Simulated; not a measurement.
# Two self-consistent states of GdTe2Pd2, part 2 of 2

An SCF can end in more than one state. Here GdTe2Pd2, a cell made from a known one by a point change, is run from each state found earlier: which lies lowest, and what else changes?

DFT, r2SCAN, plane waves, PAW. The steps go on from the part before.

## Step 4: Run from state B

input.yaml reads:

```yaml
crystal:
  lattice:
    - [4.132636, 0.000291, -0.001409]
    - [0.000291, 4.132692, -0.003657]
    - [-0.00298, -0.007738, 8.740179]
  atoms:
    - { symbol: Pd, position: [0.094359, 0.036738, 0.966661], spin: 1.0 }
    - { symbol: Pd, position: [0.472561, 0.454881, 0.965634], spin: 1.0 }
    - { symbol: Gd, position: [0.518689, 0.973106, 0.746439], spin: 7.0 }
    - { symbol: Te, position: [0.986172, 0.465319, 0.608689], spin: 0.0 }
    - { symbol: Te, position: [0.422976, 0.00065, 0.353345], spin: 0.0 }
kpoints:
  mp_grid: { grid: [4, 4, 2], shift: [0.5, 0.5, 0.5] }
magnetization:
  spin_polarized: true
scf:
  occupations: { method: fermi_dirac }
  lower_state_search: "off"
  max_iter: 200
hamiltonian:
  pseudopotentials: { kind: paw }
  xc: r2scan
basis:
  ecutwfc: 500
  fft_grid_basis: typed
output:
  forces: true
  stress: true
  eigenvalues: true
  populations: true
  elf: true
  write_potential: true
  volumetric_format: npy
  dos:
    e_range: [-12, 8]
    de: 0.05
    projected: { site_lists: { Gd: [Gd], Pd: [Pd], Te: [Te] } }
checkpoint:
  read: saved_state
```

The log of the run:

```text
Warning: RAYON_NUM_THREADS=1 ignored (pool sized by the plan → 1); use --threads N
Gd: projections on atomic orbitals take those of the free atom [Kr 4d10] 4f7 5s2 5p6 5d1 6s2, of charge +0.00 (hamiltonian.pseudopotentials.projection_atoms); the dataset's partial waves leave at most 2.5e-4 of an orbital's norm unspanned inside its sphere
Engine: dft, x86_64-unknown-linux-gnu
Pseudopotentials: kind: paw
Pseudopotential: Pd, paw, valence charge 18, recommended cutoff 500 eV (meta_gga), Pd.paw
Pseudopotential: Gd, paw, valence charge 18, recommended cutoff 500 eV (meta_gga), Gd.paw
Pseudopotential: Te, paw, valence charge 16, recommended cutoff 500 eV (meta_gga), Te.paw
Functional definition: r2SCAN
  parameter k0 = 0.174
  parameter k1 = 0.065
  parameter a1 = 4.9479
  exchange = r2scan_x(k0 = k0, k1 = k1, a1 = a1)
  correlation = r2scan_c
Crystal: 5 atoms, lattice volume = 149.273 Å³
Basis set: ecut = 500 eV, 3805 PW (Γ), exchange–correlation on 128×128×256 points (64 copies of the dense FFT grid, shifted against one another)
Bands: 57, of which v1, the nominal top of the filled ones, is band 43 counted from 1 (42 counted from 0)
Symmetry: 1 space group operations
Space group: P1 (ITA 1), of the structure as read, at distance tolerance 5.3e-5 Å
Magnetic group: BNS 1.1 (UNI 1), of the structure as read, at distance tolerance 5.3e-5 Å
k-points: 16 of 32 (time reversal used)
Non-local potential: Pd, projectors of the file, l = 0: 2, l = 1: 2, l = 2: 2, l = 3: 1
Non-local potential: Gd, projectors of the file, l = 0: 3, l = 1: 2, l = 2: 2, l = 3: 3
Non-local potential: Te, projectors of the file, l = 0: 2, l = 1: 2, l = 2: 2, l = 3: 2
PAW form: soft (Blöchl's): semilocal exchange-correlation on the pseudo side does not see the compensation charge
PAW frozen core: Pd, regenerated for the run's functional (the file was generated under x = pbe(κ = 0.804, μ = 0.2195149727645171), c = pbe(β = 0.06672455060314922))
PAW frozen core: Gd, regenerated for the run's functional (the file was generated under x = pbe(κ = 0.804, μ = 0.2195149727645171), c = pbe(β = 0.06672455060314922))
PAW frozen core: Te, regenerated for the run's functional (the file was generated under x = pbe(κ = 0.804, μ = 0.2195149727645171), c = pbe(β = 0.06672455060314922))
PAW one-centre angular grid: Pd, 590 points (default); XC on 160 Gauss nodes
PAW one-centre angular grid: Gd, 2702 points (default); XC on 224 Gauss nodes
PAW one-centre angular grid: Te, 590 points (default); XC on 160 Gauss nodes
Initial density: read from a saved state, or passed on in memory by an earlier SCF of this step, an earlier step, the calling program or the single point that the run made first
Starting moments: Σ|m| = 9 μB on 3 of 5 sites; this step starts from the density that it was given
Initial wavefunctions: pseudopotential atomic-orbital guess
Functional: x = r2scan, c = r2scan; τ floored in thin density (d = 2e-4 eV/Å³)
iter 1 solved again at ethr=6.18e-6 eV; its pass at ethr=3.10e-3 eV (dr2=5.31e-3 eV) is discarded
SCF iter   1: F=-37307.450561 eV  HF=-37307.446198 eV  |F-HF|=4.36e-3  |Δ(HF+E_count)|=         —  Δρ=1.93e-3 (↑1.93e-3 ↓1.84e-3)  dr2=6.49e-3  dr2_τ=6.10e-2  dr2_m=8.34e-4  M=6.317 μB ∫|m|=8.057 μB  β_m=0.30  ethr=6.18e-6  ⟨swp⟩=2.2  Hψ=10278  notcnv=0
preconditioner: auto → Kerker (q_TF=auto, 2.489 Å⁻¹)  [metal: Δε(μ)=0.029 eV  Ē_g=8.233 eV  σ=0.100 eV  W_gap=0.07  n_scr=38 (ndim 8)  ℏωp=20.4 eV  f_vac=0.078  D(μ)=2.87/eV (n_scr^D=16)]
spin=Collinear: Kerker preconditioning applied to the charge; magnetization (m = ρ↑ − ρ↓) channel mixes plain (no charge-response kernel on spin).
SCF iter   2: F=-37307.480471 eV  HF=-37307.460977 eV  |F-HF|=1.95e-2  |Δ(HF+E_count)|=   1.48e-2  Δρ=1.33e-3 (↑1.33e-3 ↓1.26e-3)  dr2=1.99e-3  dr2_τ=4.41e-4  dr2_m=3.93e-4  M=6.319 μB ∫|m|=8.059 μB  β_m=0.30  ethr=6.18e-6  ⟨swp⟩=3.0  Hψ=4610  notcnv=0  κ⁻¹=1.0e0(r=1)
SCF iter   3: F=-37307.481531 eV  HF=-37307.470921 eV  |F-HF|=1.06e-2  |Δ(HF+E_count)|=   9.94e-3  Δρ=1.01e-3 (↑1.01e-3 ↓9.65e-4)  dr2=1.23e-3  dr2_τ=2.34e-4  dr2_m=2.00e-4  M=6.319 μB ∫|m|=8.061 μB  β_m=0.30  ethr=2.32e-6  ⟨swp⟩=2.0  Hψ=2627  notcnv=0  κ⁻¹=1.6e-2(r=2)
SCF iter   4: F=-37307.482400 eV  HF=-37307.479032 eV  |F-HF|=3.37e-3  |Δ(HF+E_count)|=   8.11e-3  Δρ=4.07e-4 (↑4.07e-4 ↓3.85e-4)  dr2=4.36e-4  dr2_τ=4.44e-5  dr2_m=1.04e-4  M=6.318 μB ∫|m|=8.061 μB  β_m=1.00  ethr=1.43e-6  ⟨swp⟩=2.0  Hψ=2707  notcnv=0  κ⁻¹=1.4e-3(r=3)
SCF iter   5: F=-37307.482917 eV  HF=-37307.482934 eV  |F-HF|=1.68e-5  |Δ(HF+E_count)|=   3.90e-3  Δρ=1.24e-4 (↑1.24e-4 ↓1.21e-4)  dr2=1.23e-4  dr2_τ=2.20e-6  dr2_m=1.63e-6  M=6.318 μB ∫|m|=8.062 μB  β_m=0.30  ethr=5.07e-7  ⟨swp⟩=2.0  Hψ=3350  notcnv=0  κ⁻¹=6.4e-4(r=4)
SCF iter   6: F=-37307.482940 eV  HF=-37307.482929 eV  |F-HF|=1.15e-5  |Δ(HF+E_count)|=   5.10e-6  Δρ=1.14e-4 (↑1.14e-4 ↓1.11e-4)  dr2=8.16e-5  dr2_τ=2.16e-6  dr2_m=1.07e-6  M=6.317 μB ∫|m|=8.063 μB  β_m=1.00  ethr=1.43e-7  ⟨swp⟩=1.0  Hψ=1952  notcnv=0  κ⁻¹=2.8e-4(r=5)
SCF iter   7: F=-37307.482991 eV  HF=-37307.482984 eV  |F-HF|=7.16e-6  |Δ(HF+E_count)|=   5.52e-5  Δρ=4.08e-5 (↑4.08e-5 ↓3.92e-5)  dr2=6.34e-6  dr2_τ=1.68e-7  dr2_m=1.38e-7  M=6.317 μB ∫|m|=8.063 μB  β_m=1.00  ethr=9.49e-8  ⟨swp⟩=2.0  Hψ=2500  notcnv=0  κ⁻¹=8.8e-6(r=6)
SCF iter   8: F=-37307.482992 eV  HF=-37307.482993 eV  |F-HF|=4.62e-7  |Δ(HF+E_count)|=   8.41e-6  Δρ=1.65e-5 (↑1.65e-5 ↓1.51e-5)  dr2=3.12e-6  dr2_τ=1.25e-8  dr2_m=2.37e-8  M=6.317 μB ∫|m|=8.064 μB  β_m=1.00  ethr=7.37e-9  ⟨swp⟩=2.0  Hψ=2578  notcnv=0  κ⁻¹=5.2e-6(r=7)
SCF iter   9: F=-37307.482993 eV  HF=-37307.482992 eV  |F-HF|=8.06e-7  |Δ(HF+E_count)|=   4.03e-7  Δρ=1.34e-5 (↑1.34e-5 ↓1.26e-5)  dr2=7.12e-7  dr2_τ=2.25e-8  dr2_m=9.15e-9  M=6.317 μB ∫|m|=8.064 μB  β_m=1.20  ethr=3.63e-9  ⟨swp⟩=2.0  Hψ=2499  notcnv=0
Mixer restart at iter 9: flushing history
spin-set hold released at iteration 9 (site moments contracting): the magnetisation degrees of freedom join the quasi-Newton model from the next iteration; the mixer history was flushed
SCF iter  10: F=-37307.482993 eV  HF=-37307.482993 eV  |F-HF|=5.27e-7  |Δ(HF+E_count)|=   4.37e-7  Δρ=9.47e-6 (↑9.47e-6 ↓9.31e-6)  dr2=4.57e-7  dr2_τ=1.12e-8  dr2_m=1.57e-9  M=6.317 μB ∫|m|=8.064 μB  β_m=1.20  ethr=8.28e-10  ⟨swp⟩=1.7  Hψ=1983  notcnv=0  κ⁻¹=1.0e0(r=1)
SCF iter  11: F=-37307.482993 eV  HF=-37307.482993 eV  |F-HF|=6.56e-8  |Δ(HF+E_count)|=   5.88e-7  Δρ=3.68e-6 (↑3.68e-6 ↓3.61e-6)  dr2=1.61e-7  dr2_τ=7.87e-10  dr2_m=5.07e-10  M=6.317 μB ∫|m|=8.065 μB  β_m=1.20  ethr=5.31e-10  ⟨swp⟩=2.0  Hψ=2915  notcnv=0  κ⁻¹=4.2e-2(r=2)
SCF iter  12: F=-37307.482993 eV  HF=-37307.482993 eV  |F-HF|=5.82e-9  |Δ(HF+E_count)|=   6.91e-8  Δρ=2.53e-6 (↑2.53e-6 ↓2.50e-6)  dr2=8.73e-8  dr2_τ=2.24e-10  dr2_m=1.65e-10  M=6.316 μB ∫|m|=8.065 μB  ethr=1.16e-10  ⟨swp⟩=9.0  Hψ=10333  notcnv=0
SCF 1 converged in 12 iterations: F = -37307.482993 eV  dr2 = 8.73e-8
this state was not tested for a lower state beside it, because the mixer in use, unlike msr1, does not test its closes by its own steps (another_mixer; see scf.mixing.algorithm and scf.lower_state_search)
SCF converged after 12 iterations
Magnetization: 6.3165 μB (46.1582 up, 39.8418 down)
Absolute magnetization: 8.0696 μB (∫|ρ↑−ρ↓|, with the PAW one-centre terms)
Spin contamination: 0.7879 ħ² per cell (⟨S²⟩ above its minimum at these occupations)
Per-site moments (μB) at R_I (Å): [(-0.046531926740564875, 0.9612203258418613), (-0.04885044639382235, 0.9612203258418613), (6.965700097081589, 1.0797524574507371), (-0.06302434317496472, 1.2601644427287162), (-0.5484849796688075, 1.4239512132300485)]
Free energy (F): -37307.482993 eV
Harris-Foulkes:  -37307.482993 eV  (|F-HF|=5.82e-9)
Internal energy: -37307.385193 eV  (E = F + TS)
E sigma→0 (E₀):  -37307.434093 eV
Entropy (-TS):   -0.097800 eV (-19.560 meV/atom)
Fermi energy:    9.451757 eV
--- Per-component energies (eV) ---
  E_band       = -1262.554648
  E_kinetic    = 1798.184227
  E_local      = -12480.390168  (includes V_loc(G=0)·N_el)
  E_nonlocal   = 103.711468
  E_hartree    = 5900.314834
  E_xc         = -773.510300
  E_vxc        = -967.278574  (∫ρ·V_xc dr)
  E_paw        = -23389.512129  (= ΣΔE_a)
  E_vpaw       = -1580.732098  (= ΣTr[D̂ρ^β])
  E_aug_tail   = 0.000140  (compensation charges beyond the density's cutoff)
  E_vtau       = 63.330543  (kinetic-family band-sum trace: ∫τ·v_τ [+ j·A + Jᵃ·Aᵃ] dr)
  E_ewald      = -8466.188127
  E_core_change = 0.004863  (= ΣΔE_core)
  E_smearing   = -0.097800  (= −TS)
  E_closure    = 0.000000  (closes the sum)
  Σ components = -37307.482993   (vs F -37307.482993, Δ=0.00e0)
--- Forces (eV/Å), atoms counted from 1 ---
  atom   1  Pd    -2.80076812    -2.38773924     0.76800823
  atom   2  Pd     2.37429446     2.58847335     0.53925329
  atom   3  Gd    -0.19016262    -0.24359197    -1.23978204
  atom   4  Te     0.67969361    -0.03286466     0.50717484
  atom   5  Te    -0.06303918     0.07570799    -0.57477994
  max |Σ_I F_I| component: 1.26e-4 eV/Å
--- Stress (GPa, compression-positive) ---
        0.162098       4.533078      -2.243617
        4.533079       0.965829       0.611196
       -2.243615       0.611195      -3.350630
  P = ⅓ Tr σ = -0.7409 GPa (-7.409 kbar)
--- Band table (eV; the first three rows and the last of 32) ---
  k-point 0 ↑: bands = ["-76.7227", "-76.5694", "-42.0137", "-41.6739", "-41.5801", "-41.4950", "-41.4511", "-41.3695", "-37.0753", "-28.0928", "-28.0558", "-28.0490", "-27.9342", "-27.9204", "-27.7867", "-27.7840", "-27.7610", "-27.7334", "-27.7308", "-13.9443", "-13.8583", "-13.8356", "-2.2760", "-0.5203", "4.4690", "4.4896", "4.5125", "4.5179", "4.5290", "4.5415", "4.5466", "5.2312", "5.4880", "5.6713", "6.0140", "6.2448", "6.6605", "6.9068", "7.0597", "7.6139", "7.9876", "8.0574", "8.2237", "8.4098", "8.9261", "9.4366", "9.9199", "10.3821", "10.9863", "12.0911", "12.8361", "12.9829", "13.5438", "14.1531", "15.8145", "16.2848", "16.3856"]
  k-point 1 ↑: bands = ["-76.7227", "-76.5694", "-42.0137", "-41.6739", "-41.5801", "-41.4950", "-41.4511", "-41.3695", "-37.0753", "-28.0928", "-28.0558", "-28.0490", "-27.9342", "-27.9204", "-27.7867", "-27.7840", "-27.7610", "-27.7334", "-27.7308", "-13.9443", "-13.8583", "-13.8356", "-2.2757", "-0.5212", "4.4692", "4.4892", "4.5124", "4.5183", "4.5293", "4.5417", "4.5470", "5.2283", "5.5127", "5.6413", "6.0135", "6.2856", "6.6863", "6.8532", "7.0688", "7.5991", "7.9078", "8.0688", "8.2286", "8.5068", "8.9045", "9.3792", "9.9704", "10.3531", "10.9489", "12.1787", "12.8604", "12.9943", "13.5307", "14.2538", "15.5084", "16.2443", "16.4926"]
  k-point 2 ↑: bands = ["-76.7205", "-76.5716", "-42.0147", "-41.6723", "-41.5822", "-41.5004", "-41.4537", "-41.3613", "-37.0728", "-28.0923", "-28.0559", "-28.0490", "-27.9348", "-27.9188", "-27.7869", "-27.7831", "-27.7610", "-27.7335", "-27.7304", "-13.9452", "-13.9173", "-13.8358", "-1.7479", "-0.5263", "4.4627", "4.4931", "4.5105", "4.5210", "4.5276", "4.5410", "4.5597", "5.2161", "5.6980", "5.8664", "6.0426", "6.1943", "6.5150", "6.8779", "7.2537", "7.4364", "7.4847", "7.9751", "8.0891", "8.2405", "8.5830", "8.9017", "9.8082", "9.9921", "10.6157", "12.0891", "12.9306", "13.1064", "13.4143", "14.5927", "15.1761", "16.3024", "16.8928"]
  k-point 15 ↓: bands = ["-76.7785", "-76.6286", "-42.0777", "-41.7223", "-41.6338", "-41.5573", "-41.5133", "-41.4351", "-33.4088", "-28.1015", "-28.0668", "-28.0598", "-27.9535", "-27.9386", "-27.8871", "-27.8855", "-27.8276", "-27.8090", "-27.7960", "-11.4392", "-11.3456", "-11.2603", "-1.8732", "-1.0819", "5.3039", "5.4168", "5.6967", "5.9824", "6.3145", "6.6713", "6.9588", "7.1504", "7.2873", "7.5375", "7.6748", "7.9716", "8.2762", "8.6442", "8.7408", "9.2860", "9.7173", "10.7119", "11.5489", "11.6309", "11.6547", "11.6779", "11.6897", "11.7224", "11.7884", "12.6540", "13.5259", "14.0060", "14.4150", "14.9617", "15.5333", "16.5262", "16.7946"]
--- Löwdin populations: 5 sites ---
  site symbol       q [e]    m [muB]
     0     Pd     17.3761    -0.0434
     1     Pd     17.4091    -0.0462
     2     Gd     18.2744     7.1733
     3     Te     16.0697    -0.0722
     4     Te     16.2635    -0.7067
  spilling = 0.007060 (of n_electrons = 86.000000)
```

Run time: 99 s. Hardware: 1 thread of an x86-64 CPU, shared host; peak memory 0.87 GiB.

## Step 5: What state B looks like

Counts of states in windows (eV from the Fermi level; tetrahedra), total and projected:

```tsv
from	to	total	up	down	Gd d	Gd f	Pd d	Te p
-5.0	-4.0	9.32	8.06	1.26	0.22	6.87	1.14	0.74
-4.0	-3.0	7.72	3.95	3.78	0.51	0.10	5.07	1.67
-3.0	-2.0	7.05	3.40	3.65	0.48	0.05	4.41	1.80
-2.0	-1.0	9.02	4.46	4.56	0.48	0.05	6.08	2.02
-1.0	0.0	5.07	2.33	2.75	0.35	0.03	2.08	2.33
0.0	1.0	2.82	1.81	1.01	0.34	0.03	0.25	1.62
1.0	2.0	2.00	1.00	1.00	0.79	0.25	0.23	0.26
2.0	3.0	8.26	1.00	7.28	1.01	6.44	0.24	0.16
3.0	4.0	2.89	1.73	1.16	1.50	0.07	0.15	0.24
4.0	5.0	4.02	1.86	2.17	1.96	0.05	0.12	0.39
```

By element, from the tables in the log (a charge is positive for electrons lost): Löwdin charges also hold the electrons that the projection spills.

```tsv
element	atoms	Löwdin charge (e)	sphere moment, size (μB)
Pd	2	+0.59 to +0.62	0.05
Gd	1	-0.27	6.97
Te	2	-0.26 to -0.07	0.06 to 0.55
```

Löwdin charges rest on a small set of atomic orbitals that misses 0.7 % of the electrons, so they need not add up to the cell's charge and can differ from Bader's even in sign.

The main site moments: Gd3 up, Te5 down.

## Step 6: Comparison

This closing draws on all 2 parts.

```tsv
state	free energy (meV/atom)	largest site moment (μB)	size of the net moment (μB/cell)	gap (eV)	pressure (GPa)	largest force (eV/Å)	SCF cycles
A	3.4	6.97	7.02	metal	-0.9	3.76	21
B	0.0	6.97	6.32	metal	-0.7	3.76	12
```

What this shows: State B wins by 3.4 meV per atom over A. The atoms are far from rest (forces to 3.8 eV/Å), so order and character hold for this geometry alone. Every run converged, so convergence alone does not show that a state is the lowest.

Limits of this run: an open f shell without a U or exact exchange, whose levels then sit too near the Fermi level; the state may be unstable; the k mesh is coarse for a cell without a gap.
